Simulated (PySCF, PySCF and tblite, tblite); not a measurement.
# C₅H₅F₃: conformers and averaged spectra, part 2 of 2

PySCF and tblite. Atoms count from 0.

## (10) Couplings, conformer 2: B3LYP/pcJ-1+pcSseg-1

Job settings and geometry (Å):

```
{"job": {"xc": "B3LYP", "basis": {"default": "pcSseg-1", "H": "pcJ-1", "F": "pcJ-1"}, "nuclei": ["H", "F", "P", "Si", "B"], "kind": "j"}, "charge": 0, "multiplicity": 1}
C      2.620997     0.487971    -0.387056
C      1.633349    -0.181146    -0.184528
C      0.449705    -0.990067     0.077759
C     -0.730256    -0.224255     0.676652
C     -1.426008     0.695115    -0.294292
F     -1.866721     0.024841    -1.368588
F     -0.634247     1.673158    -0.733951
F     -2.488023     1.267213     0.282403
H      3.492827     1.087288    -0.574770
H      0.724149    -1.800187     0.773021
H      0.125775    -1.484807    -0.853369
H     -1.492203    -0.934567     1.029690
H     -0.413733     0.379930     1.539302
```

The log of the run:

```text
coarse grid: 11792 points
cycle   1  E = -492.7806060791  dE =  1.121e+00  |g| = 9.461e-01  |ddm| = 3.318e+00
cycle   2  E = -492.6283908339  dE =  1.522e-01  |g| = 1.422e+00  |ddm| = 1.264e+00
cycle   3  E = -492.9317555142  dE = -3.034e-01  |g| = 1.076e-01  |ddm| = 7.239e-01
cycle   4  E = -492.9332070476  dE = -1.452e-03  |g| = 7.313e-02  |ddm| = 1.261e-01
cycle   5  E = -492.9342417612  dE = -1.035e-03  |g| = 3.433e-02  |ddm| = 6.310e-02
cycle   6  E = -492.9345221651  dE = -2.804e-04  |g| = 3.777e-03  |ddm| = 2.334e-02
cycle   7  E = -492.9345252089  dE = -3.044e-06  |g| = 9.938e-04  |ddm| = 3.184e-03
final grid: 117712 points
cycle   8  E = -493.0059407041  dE = -1.329e-04  |g| = 7.504e-03  |ddm| = 2.802e-02
cycle   9  E = -493.0059311917  dE =  9.512e-06  |g| = 1.065e-02  |ddm| = 1.093e-02
cycle  10  E = -493.0059502242  dE = -1.903e-05  |g| = 1.166e-03  |ddm| = 6.517e-03
cycle  11  E = -493.0059503949  dE = -1.708e-07  |g| = 7.657e-04  |ddm| = 1.160e-03
cycle  12  E = -493.0059505291  dE = -1.342e-07  |g| = 2.193e-04  |ddm| = 5.673e-04
cycle  13  E = -493.0059505402  dE = -1.108e-08  |g| = 2.153e-05  |ddm| = 1.518e-04
cycle  14  E = -493.0059505403  dE = -8.890e-11  |g| = 6.106e-06  |ddm| = 2.248e-05
converged SCF energy = -493.0059505403

Indirect spin-spin couplings (Hz)
  i      j    bonds     total        FC       PSO       DSO        SD
  5 F    6 F    2     54.128    39.442   -33.313    -0.290    48.289
  5 F    7 F    2     68.017    40.357   -21.374    -0.379    49.413
  5 F    8 H    6     -0.170    -0.098     0.702    -0.737    -0.038
  5 F    9 H    4     -0.283     0.071     0.767    -0.982    -0.139
  5 F   10 H    4      0.465     0.686    -1.574     1.580    -0.227
  5 F   11 H    3      1.334     1.018     0.601     0.120    -0.406
  5 F   12 H    3     25.183    26.248     0.996    -2.075     0.014
  6 F    7 F    2     60.508    37.237   -25.591    -0.368    49.231
  6 F    8 H    6     -1.651    -1.305    -0.280    -0.090     0.023
  6 F    9 H    4     -2.399    -2.191     1.245    -1.335    -0.119
  6 F   11 H    3     25.513    26.626     0.945    -2.081     0.024
  6 F   12 H    3      1.069     0.767     0.487     0.190    -0.376
  7 F    8 H    6     -0.593    -0.489     0.732    -0.833    -0.003
  7 F    9 H    4      2.781     2.467     1.407    -1.261     0.168
  7 F   10 H    4     -2.074    -1.467     0.745    -1.280    -0.072
  7 F   11 H    3      2.761     3.137    -0.081     0.328    -0.623
  7 F   12 H    3      0.873     1.210    -0.031     0.205    -0.511
  8 H    9 H    4     -4.549    -4.310     1.228    -1.467         -
  8 H   10 H    4     -4.212    -3.983     1.183    -1.412         -
  8 H   11 H    5     -0.155     0.058     1.041    -1.254         -
  9 H   10 H    2    -20.342   -20.343     1.771    -1.770         -
  9 H   11 H    3      6.958     6.909    -0.279     0.328         -
  9 H   12 H    3      2.454     2.524     0.352    -0.422         -
 10 H   11 H    3      2.307     2.339     0.156    -0.188         -
 10 H   12 H    3     15.224    15.539     2.180    -2.496         -
 11 H   12 H    2    -16.016   -16.063     1.586    -1.539         -
```

Wall time 34 s (1 thread of Intel Xeon 6975P-C, shared host); peak memory 0.93 GiB.

This run: HOMO -7.66 eV, LUMO 0.48 eV; dipole 2.22 D.

## (11) The ensemble: properties at PBE0/pcSseg-1

Job settings and geometry (Å):

```
{"job": {"study": "conf", "smiles": "C#CCCC(F)(F)F", "search": {"seed": 4794, "n_embed": 90, "ff_keep": 14, "window": 4.0, "nmax": 7, "temps": [250, 273.15, 298.15, 323.15, 373.15], "t_ref": 298.15, "order": 0.001, "geom": true}, "level": {"nmr": {"xc": "PBE0", "basis": "pcSseg-1"}, "sp": {"xc": "PBE0", "basis": "def2-TZVP"}, "j": {"xc": "B3LYP", "basis": {"default": "pcSseg-1", "H": "pcJ-1", "F": "pcJ-1"}, "nuclei": ["H", "F", "P", "Si", "B"], "top": 4}}, "kind": "conf"}, "charge": 0, "multiplicity": 1}
C      2.645637    -1.504867    -0.160816
C      1.600143    -1.018996     0.207525
C      0.341034    -0.420837     0.627132
C     -0.339161     0.355711    -0.498609
C     -1.625262     1.002709    -0.058036
F     -2.500901     0.099966     0.399794
F     -2.207847     1.650388    -1.068542
F     -1.421881     1.888356     0.925478
H      3.574799    -1.939532    -0.479677
H      0.521962     0.252765     1.481191
H     -0.338255    -1.208894     0.992155
H      0.318803     1.151276    -0.876987
H     -0.573459    -0.307559    -1.343781
```

The log of the run:

```text
conformer  sym    E(xTB)   E(DFT)   G(298.15 K)  weight  dipole/D
    1     Cs      0.000    0.000    0.000   0.8855    1.585
    2     C1      0.864    1.415    1.212   0.1145    2.225

mean shielding (ppm) by class
class atoms           250 K   273.15 K   298.15 K   323.15 K   373.15 K
  0 C  0            108.248    108.235     108.22    108.205    108.177
  1 C  1            100.354    100.352    100.351    100.349    100.346
  2 C  2            170.399    170.397    170.395    170.392    170.387
  3 C  3            147.968    147.992    148.019    148.046    148.097
  4 C  4             53.638     53.626     53.613     53.599     53.574
  5 F  5,6,7        261.462    261.395    261.322    261.249    261.108
  6 H  8             29.357     29.356     29.355     29.354     29.353
  7 H  9,10          28.893     28.892     28.892     28.891      28.89
  8 H  11,12         29.243     29.246     29.249     29.253     29.259
```

Run time: 2.2 min. Hardware: 1 thread of Intel Xeon 6975P-C, shared host. This counts the runs that the step sums up.

The search (ETKDG and KDG, MMFF94s, GFN2-xTB) embedded 90 structures, kept 2 distinct ones after the force field and 2 after xTB; 2 were carried on (window 4.0 kcal/mol at the search's own energies). Energies: PBE0/def2-TZVP with D3(BJ).

The conformers at 298 K:

```
no.  group  mirror pair  ΔE xTB  ΔE DFT    ΔG  weight (%)  μ (D)  C1–C2–C3–C4 (°)     A, B, C (GHz)
  1     Cs           no    0.00    0.00  0.00        88.5   1.58             -179  4.91, 0.97, 0.95
  2     C1          yes    0.86    1.42  1.21        11.5   2.23               72  3.87, 1.31, 1.21
```

Energies in kcal/mol. ΔG holds xTB vibrations and rotation, symmetry numbers and mirror pairs.

Weights (%) by temperature:

```
no.  250 K  273 K  298 K  323 K  373 K
  1   92.6   90.7   88.5   86.4   82.4
  2    7.4    9.3   11.5   13.6   17.6
```

How the weights hang on the way they are made:

```
                      scheme    1   2  mean μ (D)
             DFT free energy   89  11        1.66
DFT energy, symmetry counted   84  16        1.68
            DFT energy alone   92   8        1.64
xTB energy, symmetry counted   68  32        1.79
             xTB free energy   75  25        1.74
       lowest conformer only  100   0        1.58
               equal weights   50  50        1.91
```

Shifts against references run at the same level ($^{19}$F CFCl3 177.2, $^{13}$C TMS 184.4, $^{1}$H TMS 31.27 ppm of shielding), by class of atoms, at 298 K:

```
     atoms                           environment  no. 1  no. 2  average
        C4                            CF3 carbon  130.7  131.4    130.8
        C1                         alkyne carbon   84.0   84.1     84.1
        C0                terminal alkyne carbon   76.1   76.8     76.2
        C3                               sp3 CH2   36.5   35.3     36.4
        C2                   propargylic sp3 CH2   14.0   14.1     14.0
   H9, H10     hydrogen on a propargylic sp3 CH2   2.37   2.39     2.38
  H11, H12                hydrogen on an sp3 CH2   2.04   1.88     2.02
        H8  hydrogen on a terminal alkyne carbon   1.91   1.95     1.91
F5, F6, F7               fluorine of a CF3 group  -84.5  -81.0    -84.1
```

Couplings (Hz, B3LYP/pcJ-1+pcSseg-1; one pair named for each class), from conformers that hold 100 % of the weight:

```
   pair  bonds  no. 1  no. 2  average
  F5–F6      2   62.0   60.9     61.9
 H9–H10      2  -19.3  -20.3    -19.4
H11–H12      2  -16.0  -16.0    -16.0
 H9–H12      3   15.6    2.4     14.1
 F5–H11      3    9.7    9.5      9.7
 H9–H11      3    4.5   11.1      5.2
  H8–H9      4   -4.3   -4.4     -4.3
  F5–H9      4   -0.6   -0.2     -0.5
```

Effective distances for nuclear Overhauser effects, ⟨r⁻⁶⟩^(−1/6) over all pairs of two classes (Å): H9···H11 2.69.

## (12) Outcome

The summary covers parts 1 to 2.

| quantity | value |
| --- | --- |
| conformers | 2; the first in weight is no. 1 (Cs), 89 % at 298 K |
| root-mean-square dipole | 1.67 D |
| averaged $^{13}$C shifts (PBE0/pcSseg-1) | 130.8, 84.1, 76.2, 36.4, 14.0 ppm |
| averaged $^{1}$H shifts (PBE0/pcSseg-1) | 2.38, 2.02, 1.91 ppm |
| averaged $^{19}$F shifts (PBE0/pcSseg-1) | -84.1 ppm |

At 298 K conformer 1 holds 89 % of the ensemble (93 % at 250 K, 82 % at 373 K). Among conformers over 5 %, H11, H12 differ by 0.16 ppm, while the average moves by 0.02 ppm from 250 to 373 K. Among vicinal couplings, H9–H12 differs most between the conformers listed (15.6 for no. 1, 2.4 for no. 2; average 14.1 Hz).
